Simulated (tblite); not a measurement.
# CH3BO2S (SMILES SC1OBO1) at GFN2-xTB

What is the vertical singlet–triplet gap of CH3BO2S at GFN2-xTB? The job is set up through a Python script.

Program for the calculation: tblite 0.8.0.

32 further runs of the same task are left out: 32 set aside as unsound or not needed.

## (1) Starting point

CH3BO2S: 8 atoms, total charge 0, spin state singlet. SMILES: `SC1OBO1`. The coordinates come from a GFN2-xTB relaxation. This is one conformer, not always the lowest.

Bond lengths: S1–C2 1.814 Å, C2–O3 1.394 Å, O3–B4 1.381 Å, C2–O5 1.399 Å, B4–O5 1.383 Å, S1–H6 1.332 Å, C2–H7 1.095 Å, B4–H8 1.157 Å. Some angles: S1–C2–O3 111.8°, S1–C2–O5 113.1°, O3–C2–O5 94.9°, C2–O3–B4 84.6°, O3–B4–O5 96.2°, C2–O5–B4 84.3°, S1–C2–H7 110.1°, O3–C2–H7 113.3°, O5–C2–H7 113.0°, C2–S1–H6 94.3°.

## (2) Energy and gradient at GFN2-xTB

script.py reads:

```python
import json
import numpy as np
from tblite.interface import Calculator

symbols = ["S", "C", "O", "B", "O", "H", "H", "H"]
numbers = np.array([16, 6, 8, 5, 8, 1, 1, 1])
positions = np.array([  # bohr
    [-2.451787, 2.340842, -1.424532],
    [0.427191, 0.667092, -0.611383],
    [0.470032, -1.760639, -1.633309],
    [0.509508, -2.540434, 0.857047],
    [0.478951, -0.146359, 1.903975],
    [-2.093439, 4.165032, 0.271648],
    [2.077622, 1.802156, -1.127940],
    [0.581922, -4.527689, 1.764475],
])

xtb = Calculator("GFN2-xTB", numbers, positions, charge=0, uhf=0)
xtb.set("accuracy", 0.1)
xtb.add("spin-polarization", 1.0)
wfn = xtb.singlepoint()

print(f"Energy: {wfn.get('energy') * 2625.4996:.8f} kJ/mol")
eps = np.atleast_2d(wfn.get("orbital-energies")) * 27.211386
occ = np.atleast_2d(wfn.get("orbital-occupations"))
filled = occ.sum(axis=0) if eps.shape[0] == 1 else occ[0]
homo = np.nonzero(filled > 0.5)[0].max()
print(f"HOMO {eps[0, homo]:.4f} eV")
if homo + 1 < eps.shape[1]:
    print(f"LUMO {eps[0, homo + 1]:.4f} eV, gap {eps[0, homo + 1] - eps[0, homo]:.4f} eV")
mu = wfn.get("dipole") * 2.541746
print(f"|mu|: {np.linalg.norm(mu):.4f} D, components " + " ".join(f"{c:.4f}" for c in mu))
q = wfn.get("charges")
g = wfn.get("gradient")
print("atom     charge      dE/dx        dE/dy        dE/dz   (Eh/bohr)")
for i, s in enumerate(symbols):
    print(f"{s:<2}{i + 1:<3} {q[i]:9.4f} {g[i, 0]:12.7f} {g[i, 1]:12.7f} {g[i, 2]:12.7f}")
print(f"gradient norm {np.linalg.norm(g):.6f} Eh/bohr")
out = {k: np.asarray(wfn.get(k)).tolist() for k in ("energy", "gradient", "charges", "dipole", "orbital-energies", "orbital-occupations")}
out.update(symbols=symbols, positions=(positions * 0.529177210903).tolist())
json.dump(out, open("results.json", "w"))
```

Run with:

```console
python script.py
```

What it wrote:

```text
------------------------------------------------------------
  cycle        total energy    energy error   density error
------------------------------------------------------------
      1     -16.04332270619  -1.6128908E+01   2.2980128E-01
      2     -16.30621322413  -2.6289052E-01   1.3573959E-01
      3     -16.32086404373  -1.4650820E-02   6.2067053E-02
      4     -16.32805342953  -7.1893858E-03   1.7679142E-02
      5     -16.32788291183   1.7051770E-04   1.2600628E-02
      6     -16.33034113228  -2.4582204E-03   4.5828661E-03
      7     -16.33049670136  -1.5556907E-04   1.3280958E-03
      8     -16.33051832377  -2.1622414E-05   4.3619057E-04
      9     -16.33051976083  -1.4370547E-06   1.4859463E-04
     10     -16.33051990366  -1.4283711E-07   5.9083850E-05
     11     -16.33051994584  -4.2179909E-08   1.3378299E-05
     12     -16.33051994702  -1.1734187E-09   2.8810794E-06
     13     -16.33051994687   1.4848212E-10   3.0536280E-06
     14     -16.33051994707  -2.0120083E-10   2.9867880E-07
------------------------------------------------------------

 total:                                   0.042 sec
Energy: -42875.77358882 kJ/mol
HOMO -10.8957 eV
LUMO -6.5796 eV, gap 4.3161 eV
|mu|: 2.0502 D, components 1.6260 0.6907 1.0404
atom     charge      dE/dx        dE/dy        dE/dz   (Eh/bohr)
S 1     -0.2295    0.0000933   -0.0000285    0.0000154
C 2      0.3037   -0.0002190    0.0000434    0.0000850
O 3     -0.3551    0.0000421   -0.0000166    0.0001060
B 4      0.4591    0.0000105    0.0000411   -0.0000290
O 5     -0.3663   -0.0000049   -0.0001021   -0.0001533
H 6      0.1837    0.0000113    0.0000050    0.0000058
H 7      0.0449    0.0000707    0.0000601   -0.0000554
H 8     -0.0406   -0.0000041   -0.0000025    0.0000255
gradient norm 0.000359 Eh/bohr
```

It took 0.96 s on 1 thread of Intel Xeon at 2.50GHz (Skylake/Cascade Lake), shared host.

## (3) The triplet

script.py reads:

```python
import json
import numpy as np
from tblite.interface import Calculator

symbols = ["S", "C", "O", "B", "O", "H", "H", "H"]
numbers = np.array([16, 6, 8, 5, 8, 1, 1, 1])
positions = np.array([
    [-1.297430, 1.238720, -0.753830],
    [0.226060, 0.353010, -0.323530],
    [0.248730, -0.931690, -0.864310],
    [0.269620, -1.344340, 0.453530],
    [0.253450, -0.077450, 1.007540],
    [-1.107800, 2.204040, 0.143750],
    [1.099430, 0.953660, -0.596880],
    [0.307940, -2.395950, 0.933720],
]) / 0.52917721

calc = Calculator("GFN2-xTB", numbers, positions, charge=0, uhf=2)
calc.set("accuracy", 0.1)
calc.add("spin-polarization", 1.0)
sp = calc.singlepoint()

print(f"Total energy: {sp.get('energy') * 627.5095:.8f} kcal/mol")
eps = np.atleast_2d(sp.get("orbital-energies")) * 27.211386
occ = np.atleast_2d(sp.get("orbital-occupations"))
filled = occ.sum(axis=0) if eps.shape[0] == 1 else occ[0]
homo = np.nonzero(filled > 0.5)[0].max()
print("  MO   occupation   energy/eV")
for i in range(max(0, homo - 4), min(eps.shape[1], homo + 5)):
    print(f"{i + 1:4d} {filled[i]:10.4f} {eps[0, i]:12.4f}")
mu = sp.get("dipole") * 2.541746
print(f"Dipole moment: {np.linalg.norm(mu):.4f} D, components " + " ".join(f"{c:.4f}" for c in mu))
q = sp.get("charges")
g = sp.get("gradient")
print("atom     charge      dE/dx        dE/dy        dE/dz   (Eh/bohr)")
for i, s in enumerate(symbols):
    print(f"{s:<2}{i + 1:<3} {q[i]:9.4f} {g[i, 0]:12.7f} {g[i, 1]:12.7f} {g[i, 2]:12.7f}")
print(f"gradient norm {np.linalg.norm(g):.6f} Eh/bohr")
out = {k: np.asarray(sp.get(k)).tolist() for k in ("energy", "gradient", "charges", "dipole", "orbital-energies", "orbital-occupations")}
out.update(symbols=symbols, positions=(positions * 0.529177210903).tolist())
json.dump(out, open("results.json", "w"))
```

Run with:

```console
python script.py
```

What it wrote:

```text
------------------------------------------------------------
  cycle        total energy    energy error   density error
------------------------------------------------------------
      1     -15.92410272259  -1.6009688E+01   2.7454111E-01
      2     -16.02324264480  -9.9139922E-02   1.9975429E-01
      3     -15.79859270266   2.2464994E-01   1.9709012E-01
      4     -16.11774521203  -3.1915251E-01   1.1109727E-01
      5     -16.15980783658  -4.2062625E-02   7.8807430E-02
      6     -16.16064365844  -8.3582186E-04   6.6697757E-02
      7     -16.15867481616   1.9688423E-03   2.4973886E-02
      8     -16.16017090705  -1.4960909E-03   1.8377615E-02
      9     -16.16130782873  -1.1369217E-03   8.7707272E-03
     10     -16.16154561323  -2.3778450E-04   4.9150378E-03
     11     -16.16160807904  -6.2465814E-05   2.7146920E-03
     12     -16.16163371017  -2.5631127E-05   3.8650481E-04
     13     -16.16163412920  -4.1902642E-07   1.2029560E-04
     14     -16.16163415094  -2.1744707E-08   3.1374724E-05
     15     -16.16163415213  -1.1864252E-09   1.3801301E-05
     16     -16.16163415215  -2.3764102E-11   9.8199931E-06
     17     -16.16163415230  -1.4713919E-10   2.3712511E-06
     18     -16.16163415234  -4.2351900E-11   3.2458540E-07
------------------------------------------------------------

 total:                                   0.051 sec
Total energy: -10141.57896612 kcal/mol
  MO   occupation   energy/eV
  11     1.0000     -13.0111
  12     1.0000     -12.9123
  13     1.0000     -12.8053
  14     1.0000     -12.5910
  15     1.0000      -6.8543
  16     0.0000      -5.5729
  17     0.0000      -4.9608
  18     0.0000      -2.5245
  19     0.0000      -2.2185
Dipole moment: 2.0548 D, components 1.1855 1.4934 0.7658
atom     charge      dE/dx        dE/dy        dE/dz   (Eh/bohr)
S 1     -0.0308    0.0806551   -0.0144497    0.0494855
C 2      0.2331   -0.0478585    0.0225244   -0.0221122
O 3     -0.3737   -0.0050303   -0.0065530    0.0048037
B 4      0.4399    0.0023734    0.0086149   -0.0043242
O 5     -0.3894   -0.0080463   -0.0029155   -0.0069937
H 6      0.1471   -0.0200894   -0.0070604   -0.0214969
H 7      0.0352   -0.0043589   -0.0006422    0.0010725
H 8     -0.0616    0.0023549    0.0004815   -0.0004348
gradient norm 0.117063 Eh/bohr
```

It took 0.87 s on 1 thread of Intel Xeon at 2.50GHz (Skylake/Cascade Lake), shared host.

## (4) Summary of results

At GFN2-xTB:

```
                                        quantity         value
                           singlet: total energy  -16.33052 Eh
                          singlet: dipole moment        2.05 D
                            singlet: HOMO energy     -10.90 eV
                            singlet: LUMO energy      -6.58 eV
                          singlet: HOMO–LUMO gap       4.32 eV
               singlet: largest force on an atom    0.012 eV/Å
                           triplet: total energy  -16.16163 Eh
                          triplet: dipole moment        2.05 D
  triplet: HOMO energy (as the program lists it)      -6.85 eV
  triplet: LUMO energy (as the program lists it)      -5.57 eV
               triplet: largest force on an atom    4.922 eV/Å
vertical energy of the triplet above the singlet      4.596 eV
```

In words: At this shape the triplet lies 4.60 eV (443 kJ/mol) above the singlet.
